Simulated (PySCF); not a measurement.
# Ds⁹¹⁺: ionisation energy with spin-orbit coupling

Aim: the ionisation energy of darmstadtium from differences of total energies, at each level of theory, and how far each lands from the tabulated value where there is one.

Method: two-component X2C-1e, generalised determinants. Code: PySCF 2.14.0.

### 1 The atom as given

* Element: darmstadtium (Z = 110)
* Basis: an even-tempered Gaussian basis (14 s from 43 bohr⁻², ratio 2.8; 13 p from 55 bohr⁻², ratio 2.8; 8 d from 55 bohr⁻², ratio 2.8; 3 f from 170 bohr⁻², ratio 3)
* Hamiltonian: two-component X2C-1e, Gaussian nucleus, no Breit or QED terms; spin-orbit coupling, run by run: off; screened by Boettger's factors
* Core shells frozen in the correlated runs: [Ne] (for Ds⁹¹⁺)
* State 1: Ds⁹¹⁺: [Ar] 3d1; 3d3/2 filled at m_j = +3/2
* Needed too, but not shown: Ds⁹²⁺ [Ar] (1S)
* Methods: GHF, GMP2

Outer shells as boxes (Hund's rule):

Ds91+ [Ar] 3d1
```
[Ar] core
3d [↑ ][  ][  ][  ][  ]
```

A driver program built on PySCF's X2C-1e integrals ran all steps in one process from the settings above; there is no separate input file.

The integrals over 114 functions and the set-up took 0.59 s of CPU time.

### 2 Ds⁹¹⁺, method by method

#### GHF (spin-free)

Output:

```text
cycle= 1 E= -33393.4669621459  delta_E= -3.34e+04  |FDS-SDF|= 0.382
cycle= 2 E= -33393.4818534251  delta_E= -0.0149  |FDS-SDF|= 0.0121
cycle= 3 E= -33393.4818750555  delta_E= -2.16e-05  |FDS-SDF|= 0.000619
cycle= 4 E= -33393.4818751807  delta_E= -1.25e-07  |FDS-SDF|= 0.000123
cycle= 5 E= -33393.4818752613  delta_E= -8.06e-08  |FDS-SDF|= 0.000121
cycle= 6 E= -33393.4818752832  delta_E= -2.19e-08  |FDS-SDF|= 0.000121
```

It used 6.8 s of CPU time after the integrals (shared host).

Occupied spinors (without spin-orbit coupling the j labels only name the start):

| spinor shell | electrons | mean energy (eV) | weight of the nominal j | rms radius (bohr) |
| --- | --- | --- | --- | --- |
| 1s1/2 | 2 | -192921.0 | 1.000 | 0.0111 |
| 2s1/2 | 2 | -46010.9 | 1.000 | 0.0454 |
| 2p1/2 | 2 | -37129.9 | 0.886 | 0.0460 |
| 2p3/2 | 4 | -37121.9 | 0.943 | 0.0460 |
| 3s1/2 | 2 | -17782.6 | 1.000 | 0.114 |
| 3p1/2 | 2 | -15273.5 | 0.900 | 0.123 |
| 3p3/2 | 4 | -15262.9 | 0.950 | 0.123 |
| 3d3/2 | 1 | -13927.2 | 1.000 | 0.110 |

M_J = 3/2, ⟨J²⟩ = 3.750, ⟨L²⟩ = 6.000, ⟨S²⟩ = 0.750.

#### GMP2 (spin-free)

The driver printed no log here.

CPU time 2.2 s on a shared host, the integrals not counted.

With 9 electrons correlated and 58 very high virtual spinors dropped, the MP2 correlation energy is -0.47349 hartree. Largest pairs: 3p3/2-3p3/2 -0.1723, 3p1/2-3p3/2 -0.1370, 3p3/2-3s1/2 -0.0405, 3d3/2-3p3/2 -0.0372, 3p1/2-3p1/2 -0.0240.

#### GHF (screened spin-orbit)

Output:

```text
cycle= 1 E= -33709.1344321467  delta_E= -3.37e+04  |FDS-SDF|= 1.98
cycle= 2 E= -33709.2294279283  delta_E= -0.095  |FDS-SDF|= 0.0331
cycle= 3 E= -33709.2294941598  delta_E= -6.62e-05  |FDS-SDF|= 0.000729
cycle= 4 E= -33709.2294942279  delta_E= -6.82e-08  |FDS-SDF|= 3.97e-05
cycle= 5 E= -33709.2294942288  delta_E= -8.08e-10  |FDS-SDF|= 6.06e-06
```

It used 6 s of CPU time after the integrals (shared host).

Occupied spinors:

```
spinor shell  electrons  mean energy (eV)  weight of the nominal j  rms radius (bohr)
       1s1/2          2         -192655.3                    1.000             0.0111
       2s1/2          2          -45926.1                    1.000             0.0455
       2p1/2          2          -44772.5                    1.000             0.0373
       2p3/2          4          -34865.8                    1.000             0.0492
       3s1/2          2          -17757.4                    1.000              0.114
       3p1/2          2          -17315.8                    1.000              0.107
       3p3/2          4          -14630.2                    1.000              0.128
       3d3/2          1          -14218.2                    1.000              0.107
```

M_J = 3/2, ⟨J²⟩ = 3.750, ⟨L²⟩ = 6.402, ⟨S²⟩ = 1.152.

#### GMP2 (screened spin-orbit)

No log was kept for this step.

It used 0.86 s of CPU time after the integrals (shared host).

With 9 electrons correlated and 58 very high virtual spinors dropped, the MP2 correlation energy is -0.47712 hartree. Largest pairs: 3p3/2-3p3/2 -0.2033, 3p1/2-3p3/2 -0.1092, 3p3/2-3s1/2 -0.0395, 3d3/2-3p3/2 -0.0360, 3p1/2-3p1/2 -0.0235.

### 3 The energy differences

Ionisation energy: Ds⁹¹⁺ [Ar] 3d1 [3d3/2^1, M_J = 3/2] → Ds⁹²⁺ [Ar].

```
                    method  value (eV)  less the reference (eV)
           GHF (spin-free)     13925.3                   -274.7
          GMP2 (spin-free)     13925.1                   -274.9
 GHF (screened spin-orbit)     14216.2                    +16.2
GMP2 (screened spin-orbit)     14216.2                    +16.2
```

Reference: 14200 ± 300 eV (theoretical estimate listed by NIST; NIST Atomic Spectra Database, ionization energies). For this ion Breit and QED terms and the two-electron picture change, all absent here, are large against electron correlation. The spin-free rows have the spin-orbit operator switched off.

The differences also use runs on Ds⁹²⁺ [Ar] (1S), which are not shown here.

### 4 Outcome

```
                quantity                                                                                  value
ionisation energy, Ds⁹¹⁺  GHF (spin-free) 13925.3, GMP2 (screened spin-orbit) 14216.2 eV; reference 14200 ± 300
```

**Reading.** The methods span 291.12 eV, from GMP2 (spin-free) (13925.1) to GHF (screened spin-orbit) (14216.2). The reference is uncertain or not like for like (spin-orbit coupling or other relativistic terms), so no ranking of close methods is drawn. Spin-orbit coupling moves the difference by +291.075 eV at GMP2. The basis is finite, and no extrapolation was made.
